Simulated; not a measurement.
# S: a trial structure relaxed, part 2 of 2

Where does S go from the start given, dhcp type (P6_3/mmc, No. 194)?

DFT PBEsol, scalar-relativistic, plane waves, PAW.

## Step 4: Rough relaxation on the coarse mesh (candidate A)

input.yaml reads:

```yaml
crystal:
  lattice:
    - [3.3524543789, 0.0, 0.0]
    - [-1.6762271894, 2.9033106571, 0.0]
    - [0.0, 0.0, 6.7312734915]
  atoms:
    - { symbol: S, position: [0.0, 0.0, 0.0] }
    - { symbol: S, position: [0.0, 0.0, 0.5] }
    - { symbol: S, position: [0.3333333333, 0.6666666667, 0.75] }
    - { symbol: S, position: [0.6666666667, 0.3333333333, 0.25] }
basis:
  ecutwfc: 420
kpoints:
  mp_grid: { grid: [6, 6, 4] }
hamiltonian:
  xc: pbesol
scf:
  occupations: { method: gaussian, width: 0.1 }
  lower_state_search: "off"
output:
  forces: true
  stress: true
  eigenvalues: true
relax:
  adjacent_minimum: "off"
  f_tol: 0.04
  max_steps: 70
  cell: { stress_tol: 0.4 }
```

The log of the run, cut to the lines that bear on the results:

```text
Warning: RAYON_NUM_THREADS=1 ignored (pool sized by the plan → 1); use --threads N
[...]
Pseudopotentials: kind: paw
Pseudopotential: S, paw, valence charge 6, recommended cutoff 420 eV (normal), S.paw
Functional definition: PBEsol
[...]
Crystal: 4 atoms, lattice volume = 65.517 Å³
Basis set: ecut = 420 eV, 1283 PW (Γ), exchange–correlation on 48×48×90 points (8 copies of the dense FFT grid, shifted against one another)
Bands: 16, of which v1, the nominal top of the filled ones, is band 12 counted from 1 (11 counted from 0)
Symmetry: 24 space group operations
Space group: P63/mmc (ITA 194), of the structure as read, at distance tolerance 4.0e-5 Å
k-points: 21 of 144
[...]
SCF iter   1: F=—  HF=-3537.395048 eV  |F-HF|=—  |Δ(HF+E_count)|=         —  Δρ=4.17e-3  dr2=1.20e-2  ethr=1.77e-3  ⟨swp⟩=6.3  Hψ=1869  notcnv=0
[...]
        0.000000       0.000000       0.134577
  P = ⅓ Tr σ = -0.0450 GPa (-0.450 kbar)
--- Band table (eV; the first three rows and the last of 21) ---
  k-point 0: bands = ["-8.2969", "-5.5991", "-5.4539", "0.3207", "3.6010", "6.0607", "6.0607", "7.4070", "7.4070", "8.0511", "8.0511", "8.1502", "8.7352", "10.1061", "10.1061", "12.2030"]
[...]
--- Relaxed structure (2 steps of the walk, 2 accepted, 1 SCFs on fresh bases) ---
  F+E_penalty+E_count = -3537.39197784 eV   max|allowed force component| = 7.170e-17 eV/Å   (the final SCF, on the basis selected at the relaxed cell)
  cell:  # Å, volume = 65.2189 Å³
    - [3.352733485623113, -2.8869855073295967e-11, 0.0]
    - [-1.6763667427865543, 2.9035523706828, 0.0]
    - [0.0, 0.0, 6.699537511689809]
  atoms:
    - { symbol: S, position: [-2.725813259080824e-35, 3.1656269627711276e-35, 1.9074448510812781e-35] }
    - { symbol: S, position: [-1.8905498155737992e-35, 1.006263413803832e-35, 0.5] }
    - { symbol: S, position: [0.33333333333333326, 0.6666666666666667, 0.75] }
    - { symbol: S, position: [0.6666666666666667, 0.3333333333333333, 0.25] }
```

Wall time 3.6 s (1 thread of an Arm CPU, shared host); peak memory 0.3 GiB.

Step by step:

```csv
step,E - E(step 1) (eV/cell),largest force component (eV/Å),pressure (GPa),volume (Å³)
1,0.0000,0.0000,-0.62,65.52
2,-0.0008,0.0000,-0.04,65.22
3,-0.0008,0.0000,-0.04,65.22
```

Step 1 is the start. Step 3 repeats the geometry before it on a plane-wave basis chosen anew for that cell, so its energy need not be comparable with the rows above.

|  | before | after | change |
| --- | --- | --- | --- |
| a (Å) | 3.352 | 3.353 | 0.0 % |
| b (Å) | 3.352 | 3.353 | 0.0 % |
| c (Å) | 6.731 | 6.700 | -0.5 % |
| volume (Å³/atom) | 16.38 | 16.30 | -0.5 % |
| shortest distance (Å) | 2.565 | 2.560 | -0.2 % |
| space group (0.01 Å) | P6_3/mmc | P6_3/mmc | same |

The run keeps the 24 symmetry operations of the start, so it could not have lowered the symmetry.

## Step 5: The relaxation (candidate A)

input.yaml reads:

```yaml
crystal:
  lattice:
    - [3.3527334856, 0.0, 0.0]
    - [-1.6763667428, 2.9035523707, 0.0]
    - [0.0, 0.0, 6.6995375117]
  atoms:
    - { symbol: S, position: [0.0, 0.0, 0.0] }
    - { symbol: S, position: [0.0, 0.0, 0.5] }
    - { symbol: S, position: [0.3333333333, 0.6666666667, 0.75] }
    - { symbol: S, position: [0.6666666667, 0.3333333333, 0.25] }
basis:
  ecutwfc: 420
kpoints:
  mp_grid: { grid: [15, 15, 8] }
hamiltonian:
  xc: pbesol
scf:
  occupations: { method: gaussian, width: 0.1 }
output:
  forces: true
  stress: true
  eigenvalues: true
relax:
  adjacent_minimum: "off"
  f_tol: 0.01
  max_steps: 80
  cell: { stress_tol: 0.05 }
```

The log of the run, cut to the lines that bear on the results:

```text
Warning: RAYON_NUM_THREADS=1 ignored (pool sized by the plan → 1); use --threads N
[...]
Pseudopotentials: kind: paw
Pseudopotential: S, paw, valence charge 6, recommended cutoff 420 eV (normal), S.paw
Functional definition: PBEsol
[...]
Crystal: 4 atoms, lattice volume = 65.219 Å³
Basis set: ecut = 420 eV, 1271 PW (Γ), exchange–correlation on 48×48×90 points (8 copies of the dense FFT grid, shifted against one another)
Bands: 16, of which v1, the nominal top of the filled ones, is band 12 counted from 1 (11 counted from 0)
Symmetry: 24 space group operations
Space group: P63/mmc (ITA 194), of the structure as read, at distance tolerance 4.0e-5 Å
k-points: 135 of 1800
[...]
SCF iter   1: F=—  HF=-3537.373660 eV  |F-HF|=—  |Δ(HF+E_count)|=         —  Δρ=4.47e-3  dr2=1.40e-2  ethr=1.77e-3  ⟨swp⟩=6.1  Hψ=12200  notcnv=0
[...]
        0.000000       0.000000       0.017201
  P = ⅓ Tr σ = -0.0215 GPa (-0.215 kbar)
--- Band table (eV; the first three rows and the last of 135) ---
  k-point 0: bands = ["-8.3030", "-5.5815", "-5.4338", "0.3633", "3.6646", "6.0127", "6.0127", "7.3712", "7.3712", "8.0289", "8.0289", "8.1098", "8.7214", "10.1048", "10.1048", "12.1876"]
[...]
--- Relaxed structure (2 steps of the walk, 2 accepted, 1 SCFs on fresh bases) ---
  F+E_penalty+E_count = -3537.36973126 eV   max|allowed force component| = 2.035e-16 eV/Å   (the final SCF, on the basis selected at the relaxed cell)
  cell:  # Å, volume = 65.1786 Å³
    - [3.3600062320534083, 0.0, 0.0]
    - [-1.6800031160267042, 2.909850753832283, 0.0]
    - [0.0, 0.0, 6.666443363786699]
  atoms:
    - { symbol: S, position: [3.4546940597072215e-37, 6.909388119414443e-37, 0.0] }
    - { symbol: S, position: [3.4546940597072215e-37, 6.909388119414443e-37, 0.49999999999999994] }
    - { symbol: S, position: [0.33333333333333337, 0.6666666666666669, 0.7499999999999998] }
    - { symbol: S, position: [0.6666666666666667, 0.33333333333333337, 0.24999999999999997] }
```

It took 21 s on 1 thread of an Arm CPU, shared host; peak memory 0.4 GiB.

The steps of the relaxation:

| step | energy from step 1 (eV/cell) | largest force component (eV/Å) | pressure (GPa) | volume (Å³) |
| --- | --- | --- | --- | --- |
| 1 | 0.0000 | 0.0000 | -0.26 | 65.22 |
| 2 | -0.0006 | 0.0000 | -0.02 | 65.18 |
| 3 | -0.0006 | 0.0000 | -0.02 | 65.18 |

Step 1 is the start. Step 3 repeats the geometry before it on a plane-wave basis chosen anew for that cell, so its energy need not be comparable with the rows above.

|  | before | after | change |
| --- | --- | --- | --- |
| a (Å) | 3.353 | 3.360 | +0.2 % |
| b (Å) | 3.353 | 3.360 | +0.2 % |
| c (Å) | 6.700 | 6.666 | -0.5 % |
| volume (Å³/atom) | 16.30 | 16.29 | -0.1 % |
| shortest distance (Å) | 2.560 | 2.557 | -0.1 % |
| space group (0.01 Å) | P6_3/mmc | P6_3/mmc | same |

Forces and stress were held to the start's 24 operations: a distortion of lower symmetry was not tested.

## Step 6: What came out

This closing draws on all 2 parts.

Rows marked E are candidates relaxed earlier by the same steps.

```
candidate                               start  space group at the end  atoms  volume (Å³/atom)  energy above the lowest (meV/atom)  gap on the mesh (eV)
       E2          iodine type (Cmce, No. 64)                  I4/mmm      2             21.26                                 0.0                  0.00
       E1  samarium (9R) type (R-3m, No. 166)                    R-3m      3             19.07                               209.9                  0.51
        A       dhcp type (P6_3/mmc, No. 194)                P6_3/mmc      4             16.29                               403.2                  0.00
```

What this shows: E2 (I4/mmm) is lowest, 210 meV/atom under E1. The ranking holds among these candidates alone. Spin polarisation is off in the runs that give these values; a magnetic solution could lie lower.

The gaps are Kohn-Sham values of a semilocal functional, not quasiparticle or optical gaps. Such gaps usually fall short of the measured ones.
